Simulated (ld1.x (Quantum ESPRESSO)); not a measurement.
# Ni: generating and testing a TM potential, part 2 of 2

Do these settings give a usable potential? It is generated, then checked for transferability, scattering, ghosts and hardness.

ld1.x (Quantum ESPRESSO) 7.5; PBE, scalar-relativistic. Step numbers count through all parts.

## Step 3: Testing the new file in other configurations

The input, Ni.test.in:

```
 &input
   title='Ni', zed=28., rel=1, dft='PBE', iswitch=2,
   config='[Ar] 3d8 4s1.5 4p0.5'
 /
 &test
   file_pseudo='Ni.UPF', nconf=8,
   configts(1)='3d8 4s1.5 4p0.5',
   configts(2)='3d8 4s2 4p0',
   configts(3)='3d8 4s1 4p0',
   configts(4)='3d8 4s0 4p0',
   configts(5)='3d6 4s0 4p0',
   configts(6)='3d7 4s2 4p1',
   configts(7)='3d8.5 4s1.5 4p0',
   configts(8)='3d8 4s1.5 4p0'
 /
```

Launch:

```
ld1.x < Ni.test.in > Ni.test.out
```

Ni.test.out, the pseudopotential blocks, each with the warnings that came before it:

```text
     ---------------------- Testing the pseudopotential ----------------------

     Ni
     scalar relativistic calculation

     atomic number is 28.00   valence charge is 10.00
     dft =PBE   lsd =0 sic =0 latt =0  beta=0.20 tr2=1.0E-14
     mesh =1195 r(mesh) =  98.77016 xmin = -7.00 dx = 0.01250

     n l     nl             e AE (Ry)        e PS (Ry)    De AE-PS (Ry)
     3 2     3D   1( 8.00)       -0.72746       -0.72743       -0.00003
     1 0     4S   1( 1.50)       -0.46382       -0.46382        0.00000
     2 1     4P   1( 0.50)       -0.12571       -0.12571       -0.00000

     eps = 3.4E-15  iter = 21

     Etot =   -3040.911846 Ry,   -1520.455923 Ha,  -41373.713394 eV
     Etotps =   -93.720002 Ry,     -46.860001 Ha,   -1275.125581 eV

     Ekin =     134.265918 Ry,      67.132959 Ha,    1826.780872 eV
     Encl =    -267.684220 Ry,    -133.842110 Ha,   -3642.029356 eV
     Ehrt =      73.246670 Ry,      36.623335 Ha,     996.571717 eV
     Ecxc =     -34.366952 Ry,     -17.183476 Ha,    -467.586207 eV
     (Ecc =     -15.741905 Ry,      -7.870952 Ha,    -214.179526 eV)
     Epseu=       0.818583 Ry,       0.409292 Ha,      11.137392 eV

     ---------------------- End of pseudopotential test ----------------------

     ---------------------- Testing the pseudopotential ----------------------

     Ni
     scalar relativistic calculation

     atomic number is 28.00   valence charge is 10.00
     dft =PBE   lsd =0 sic =0 latt =0  beta=0.20 tr2=1.0E-14
     mesh =1195 r(mesh) =  98.77016 xmin = -7.00 dx = 0.01250

     n l     nl             e AE (Ry)        e PS (Ry)    De AE-PS (Ry)
     3 2     3D   1( 8.00)       -0.65222       -0.65346        0.00124
     1 0     4S   1( 2.00)       -0.41473       -0.41460       -0.00013
     2 1     4P   1( 0.00)       -0.09004       -0.09005        0.00000

     eps = 2.8E-15  iter = 21

     Etot =   -3041.077413 Ry,   -1520.538706 Ha,  -41375.966038 eV
     Etotps =   -93.885547 Ry,     -46.942773 Ha,   -1277.377941 eV
     dEtot_ae =      -0.165566 Ry
     dEtot_ps =      -0.165545 Ry,   Delta E=      -0.000021 Ry

     Ekin =     133.893984 Ry,      66.946992 Ha,    1821.720463 eV
     Encl =    -268.257681 Ry,    -134.128840 Ha,   -3649.831683 eV
     Ehrt =      73.956490 Ry,      36.978245 Ha,    1006.229308 eV
     Ecxc =     -34.423848 Ry,     -17.211924 Ha,    -468.360308 eV
     (Ecc =     -15.741905 Ry,      -7.870952 Ha,    -214.179526 eV)
     Epseu=       0.945507 Ry,       0.472754 Ha,      12.864279 eV

     ---------------------- End of pseudopotential test ----------------------

     ---------------------- Testing the pseudopotential ----------------------

     Ni
     scalar relativistic calculation

     atomic number is 28.00   valence charge is 10.00
     dft =PBE   lsd =0 sic =0 latt =0  beta=0.20 tr2=1.0E-14
     mesh =1195 r(mesh) =  98.77016 xmin = -7.00 dx = 0.01250

     n l     nl             e AE (Ry)        e PS (Ry)    De AE-PS (Ry)
     3 2     3D   1( 8.00)       -1.31740       -1.31281       -0.00459
     1 0     4S   1( 1.00)       -0.96899       -0.96985        0.00086
     2 1     4P   1( 0.00)       -0.55731       -0.55794        0.00064

     eps = 7.4E-15  iter = 17

     Etot =   -3040.392221 Ry,   -1520.196111 Ha,  -41366.643535 eV
     Etotps =   -93.200089 Ry,     -46.600045 Ha,   -1268.051812 eV
     dEtot_ae =       0.519625 Ry
     dEtot_ps =       0.519912 Ry,   Delta E=      -0.000287 Ry

     Ekin =     134.708851 Ry,      67.354426 Ha,    1832.807289 eV
     Encl =    -262.217988 Ry,    -131.108994 Ha,   -3567.657478 eV
     Ehrt =      67.726365 Ry,      33.863183 Ha,     921.464140 eV
     Ecxc =     -34.058969 Ry,     -17.029485 Ha,    -463.395885 eV
     (Ecc =     -15.741905 Ry,      -7.870952 Ha,    -214.179526 eV)
     Epseu=       0.641652 Ry,       0.320826 Ha,       8.730122 eV

     ---------------------- End of pseudopotential test ----------------------

     Warning: n=2, l=1 expected 0 nodes, found 1
     ---------------------- Testing the pseudopotential ----------------------

     Ni
     scalar relativistic calculation

     atomic number is 28.00   valence charge is 10.00
     dft =PBE   lsd =0 sic =0 latt =0  beta=0.20 tr2=1.0E-14
     mesh =1195 r(mesh) =  98.77016 xmin = -7.00 dx = 0.01250

     n l     nl             e AE (Ry)        e PS (Ry)    De AE-PS (Ry)
     3 2     3D   1( 8.00)       -2.08483       -2.07616       -0.00867  !
     1 0     4S   1( 0.00)       -1.59120       -1.59681        0.00561  !
     2 1     4P   1( 0.00)       -1.10409       -1.10888        0.00480

     eps = 5.2E-15  iter = 15

     Etot =   -3039.116953 Ry,   -1519.558476 Ha,  -41349.292622 eV
     Etotps =   -91.921977 Ry,     -45.960989 Ha,   -1250.662213 eV
     dEtot_ae =       1.794894 Ry
     dEtot_ps =       1.798024 Ry,   Delta E=      -0.003131 Ry

     Ekin =     135.912527 Ry,      67.956263 Ha,    1849.184133 eV
     Encl =    -255.350850 Ry,    -127.675425 Ha,   -3474.225300 eV
     Ehrt =      61.189927 Ry,      30.594963 Ha,     832.531368 eV
     Ecxc =     -33.673581 Ry,     -16.836791 Ha,    -458.152414 eV
     (Ecc =     -15.741905 Ry,      -7.870952 Ha,    -214.179526 eV)

     ---------------------- End of pseudopotential test ----------------------

     Warning: n=1, l=0 expected 0 nodes, found 2
     ---------------------- Testing the pseudopotential ----------------------

     Ni
     scalar relativistic calculation

     atomic number is 28.00   valence charge is 10.00
     dft =PBE   lsd =0 sic =0 latt =0  beta=0.20 tr2=1.0E-14
     mesh =1195 r(mesh) =  98.77016 xmin = -7.00 dx = 0.01250

     n l     nl             e AE (Ry)        e PS (Ry)    De AE-PS (Ry)
     3 2     3D   1( 6.00)       -5.03277       -5.13335        0.10057  !
     1 0     4S   1( 0.00)       -3.43415       -3.43415        0.00000
     2 1     4P   1( 0.00)       -2.75178       -2.75178        0.00000

     eps = 2.2E-16  iter = 14

     Etot =   -3032.132874 Ry,   -1516.066437 Ha,  -41254.269391 eV
     Etotps =   -84.872922 Ry,     -42.436461 Ha,   -1154.754935 eV
     dEtot_ae =       8.778972 Ry
     dEtot_ps =       8.847079 Ry,   Delta E=      -0.068107 Ry

     Ekin =     121.543852 Ry,      60.771926 Ha,    1653.688347 eV
     Encl =    -215.361573 Ry,    -107.680787 Ha,   -2930.143473 eV
     Ehrt =      39.461514 Ry,      19.730757 Ha,     536.901254 eV
     Ecxc =     -30.516715 Ry,     -15.258358 Ha,    -415.201063 eV
     (Ecc =     -15.741905 Ry,      -7.870952 Ha,    -214.179526 eV)

     ---------------------- End of pseudopotential test ----------------------

     BEWARE! Errors in PS-KS equations
     Warning: n=3, l=2 expected 0 nodes, found 1
     ---------------------- Testing the pseudopotential ----------------------

     Ni
     scalar relativistic calculation

     atomic number is 28.00   valence charge is 10.00
     dft =PBE   lsd =0 sic =0 latt =0  beta=0.20 tr2=1.0E-14
     mesh =1195 r(mesh) =  98.77016 xmin = -7.00 dx = 0.01250

     n l     nl             e AE (Ry)        e PS (Ry)    De AE-PS (Ry)
     3 2     3D   1( 7.00)       -1.19138       -1.63207        0.44070  !
     1 0     4S   1( 2.00)       -0.59353       -0.59353        0.00000
     2 1     4P   1( 1.00)       -0.19240       -0.19240        0.00000

     eps = 1.2E-25  iter =  6

     Etot =   -3040.302371 Ry,   -1520.151185 Ha,  -41365.421059 eV
     Etotps =   -28.545858 Ry,     -14.272929 Ha,    -388.386180 eV
     dEtot_ae =       0.609475 Ry
     dEtot_ps =      65.174144 Ry,   Delta E=     -64.564668 Ry

     Ekin =     -12.803953 Ry,      -6.401976 Ha,    -174.206654 eV
     Encl =       0.000000 Ry,       0.000000 Ha,       0.000000 eV
     Ehrt =       0.000000 Ry,       0.000000 Ha,       0.000000 eV
     Ecxc =     -15.741905 Ry,      -7.870952 Ha,    -214.179526 eV
     (Ecc =     -15.741905 Ry,      -7.870952 Ha,    -214.179526 eV)

     ---------------------- End of pseudopotential test ----------------------

     ---------------------- Testing the pseudopotential ----------------------

     Ni
     scalar relativistic calculation

     atomic number is 28.00   valence charge is 10.00
     dft =PBE   lsd =0 sic =0 latt =0  beta=0.20 tr2=1.0E-14
     mesh =1195 r(mesh) =  98.77016 xmin = -7.00 dx = 0.01250

     n l     nl             e AE (Ry)        e PS (Ry)    De AE-PS (Ry)
     3 2     3D   1( 8.50)       -0.48391       -0.47882       -0.00509  !
     1 0     4S   1( 1.50)       -0.37029       -0.37285        0.00256
     2 1     4P   1( 0.00)       -0.07149       -0.07247        0.00098

     eps = 1.8E-16  iter = 15

     Etot =   -3041.164337 Ry,   -1520.582168 Ha,  -41377.148706 eV
     Etotps =   -93.970694 Ry,     -46.985347 Ha,   -1278.536429 eV
     dEtot_ae =      -0.252491 Ry
     dEtot_ps =      -0.250693 Ry,   Delta E=      -0.001798 Ry

     Ekin =     135.968472 Ry,      67.984236 Ha,    1849.945309 eV
     Encl =    -271.325129 Ry,    -135.662564 Ha,   -3691.566438 eV
     Ehrt =      75.501576 Ry,      37.750788 Ha,    1027.251270 eV
     Ecxc =     -34.712996 Ry,     -17.356498 Ha,    -472.294376 eV
     (Ecc =     -15.741905 Ry,      -7.870952 Ha,    -214.179526 eV)
     Epseu=       0.597383 Ry,       0.298691 Ha,       8.127805 eV

     ---------------------- End of pseudopotential test ----------------------

     ---------------------- Testing the pseudopotential ----------------------

     Ni
     scalar relativistic calculation

     atomic number is 28.00   valence charge is 10.00
     dft =PBE   lsd =0 sic =0 latt =0  beta=0.20 tr2=1.0E-14
     mesh =1195 r(mesh) =  98.77016 xmin = -7.00 dx = 0.01250

     n l     nl             e AE (Ry)        e PS (Ry)    De AE-PS (Ry)
     3 2     3D   1( 8.00)       -0.97032       -0.96878       -0.00154
     1 0     4S   1( 1.50)       -0.68198       -0.68210        0.00012
     2 1     4P   1( 0.00)       -0.31049       -0.31059        0.00010

     eps = 4.1E-15  iter = 20

     Etot =   -3040.804182 Ry,   -1520.402091 Ha,  -41372.248545 eV
     Etotps =   -93.612304 Ry,     -46.806152 Ha,   -1273.660279 eV
     dEtot_ae =       0.107664 Ry
     dEtot_ps =       0.107698 Ry,   Delta E=      -0.000033 Ry

     Ekin =     134.254618 Ry,      67.127309 Ha,    1826.627129 eV
     Encl =    -265.351321 Ry,    -132.675661 Ha,   -3610.288648 eV
     Ehrt =      70.903205 Ry,      35.451603 Ha,     964.687253 eV
     Ecxc =     -34.245613 Ry,     -17.122806 Ha,    -465.935297 eV
     (Ecc =     -15.741905 Ry,      -7.870952 Ha,    -214.179526 eV)
     Epseu=       0.826807 Ry,       0.413404 Ha,      11.249283 eV

     ---------------------- End of pseudopotential test ----------------------
```

1 test gave no usable energy difference (3d7 4s2 4p1).

Excitation and ionisation energies from 3d8 4s1.5 4p0.5, with the error of the potential. A star marks tests that logged a warning.

| valence configuration | charge | ΔE all-electron (eV) | error AE − PS (meV) |
| --- | --- | --- | --- |
| 3d8 4s2 4p0 | 0 | -2.253 | -0.3 |
| 3d8 4s1 4p0 | +1 | 7.070 | -3.9 |
| 3d8 4s0 4p0 * | +2 | 24.421 | -43 |
| 3d6 4s0 4p0 * | +4 | 119.444 | -927 |
| 3d8.5 4s1.5 4p0 | 0 | -3.435 | -24 |
| 3d8 4s1.5 4p0 | +0.5 | 1.465 | -0.4 |

## Step 4: Logarithmic derivatives

Taken from the files of the generation run. The phase is arctan(r·u′/u) with u = r·R, unwrapped, with energies in Ry. A pole is an energy at which the radial function vanishes at the test radius. The pseudo phase is shifted by a multiple of π to meet the all-electron one at the reference energy. Levels narrower than the energy grid can be missing from the poles. The last column is the largest difference on the grid between −1 and +1 Ry.

```tsv
channel	radius (bohr)	reference (Ry)	poles AE	poles PS	window around the reference with phases within 0.05 rad (Ry)	largest difference near zero (rad)
s	2.40	-0.46	1.75	1.04, 2.49	below 0.8	0.058
p	2.40	-0.13	2.89	2.48	below 2.6	0.022
d	2.40	-0.73	-0.60, 4.88	-0.60, 4.92	the whole range	0.002
```

Phases (rad) along the scan:

```csv
E (Ry),s AE,s PS,p AE,p PS
-3.00,1.271,1.269,1.310,1.306
-2.52,1.227,1.224,1.282,1.278
-2.04,1.159,1.155,1.243,1.240
-1.56,1.039,1.034,1.187,1.184
-1.08,0.777,0.772,1.097,1.094
-0.60,0.072,0.071,0.930,0.929
-0.12,-0.868,-0.874,0.548,0.548
0.36,-1.261,-1.282,-0.300,-0.310
0.84,-1.425,-1.484,-0.996,-1.018
1.32,-1.516,-2.138,-1.282,-1.308
1.80,-1.577,-4.591,-1.419,-1.450
2.28,-1.625,-4.687,-1.501,-1.540
2.76,-1.668,-4.739,-1.558,-1.611
3.24,-1.711,-4.780,-1.603,-1.682
3.72,-1.761,-4.817,-1.643,-1.775
4.20,-1.826,-4.857,-1.682,-1.947
4.68,-1.922,-4.904,-1.726,-2.520
```

## Step 5: Plane-wave convergence, by spherical Bessel functions

This step uses the generator's waves and projectors in a separate script. Basis: spherical Bessel functions vanishing at 20 bohr, q² up to the cutoff; potential fixed at the reference.

All-electron valence levels (Ry): 4s -0.4638, 4p -0.1257, 3d -0.7275. The lowest levels of each channel (Ry) by cutoff; the last column sums, over occupied levels, occupation times the distance from the level at 400 Ry. A positive value at high cutoff is not a bound level.

| cutoff (Ry) | s #1 | s #2 | p #1 | p #2 | d #1 | f #1 | Σ f·Δε (mRy) |
| --- | --- | --- | --- | --- | --- | --- | --- |
| 8 | -2.5659 | -0.4581 | -0.1251 | 0.0268 | 0.0400 | 0.0951 | 6147.5 |
| 15 | -10.9962 | -0.4601 | -0.1257 | 0.0267 | 0.0396 | 0.0951 | 6140.9 |
| 25 | -21.6999 | -0.4633 | -1.1067 | -0.1257 | 0.0390 | 0.0951 | 6131.6 |
| 40 | -31.4334 | -0.4637 | -5.6751 | -0.1257 | 0.0378 | 0.0951 | 6121.2 |
| 55 | -36.1028 | -0.4638 | -9.5305 | -0.1257 | 0.0351 | 0.0951 | 6099.2 |
| 90 | -40.4852 | -0.4638 | -14.8376 | -0.1257 | -0.1083 | 0.0951 | 4952.5 |
| 120 | -41.4893 | -0.4638 | -16.8429 | -0.1257 | -0.3767 | 0.0951 | 2804.7 |
| 180 | -41.8430 | -0.4638 | -17.7615 | -0.1257 | -0.6771 | 0.0951 | 401.6 |
| 260 | -41.8509 | -0.4638 | -17.8527 | -0.1257 | -0.7265 | 0.0951 | 6.8 |
| 400 | -41.8569 | -0.4638 | -17.8547 | -0.1257 | -0.7273 | 0.0951 | 0.0 |

The sum stays within 10 mRy from 260 Ry and within 1 mRy only somewhere over 300 Ry. The sum leaves out empty levels, which can need more. Ghost test: ghost states, bound below the all-electron valence or empty levels of the same l: s at -569.5 eV, p at -242.9 eV.

## Step 6: Results

What follows sums up all 2 parts.

```
                                                quantity                                                                        value
               cutoffs for 10 and 1 mRy, occupied levels                                                       260 Ry and over 300 Ry
                                            bound ghosts                                             s at -569.49 eV, p at -242.93 eV
                            largest test error (AE − PS)  -927 meV, for 3d6 4s0 4p0 (one of 3 tests with a warning) (1 test unsolved)
largest phase difference near zero energy, channels read                                                                    0.058 rad
```

What this shows: A bound ghost (s, p) makes it unfit for use: electrons can fall into a state that the atom doesn't have. The worst unpolarised test, 3d6 4s0 4p0, is off by 927 meV on 119.4 eV; by total energies transferability rates as poor. That test lies far up in energy; among those under 40 eV, nearer to bonding, the largest error is 43 meV. Of the tests 1 gave no usable energy difference, which is a warning in itself. By its cutoff, 260 Ry for the looser tolerance, it is very hard. The tighter tolerance needs over 300 Ry, and converged work needs a cutoff nearer that. The slowest occupied level is 3d: taken alone it needs 260 Ry to come within 1 mRy, against 25 Ry for 4s. Of the channels read, s scatters worst near zero energy, by up to 0.06 rad. These are tests on the free atom; a crystal test is still owed.

Run time: the calculation behind this needed 1.2 s of wall time on one thread of Arm Neoverse V2. The machine was shared with other jobs.
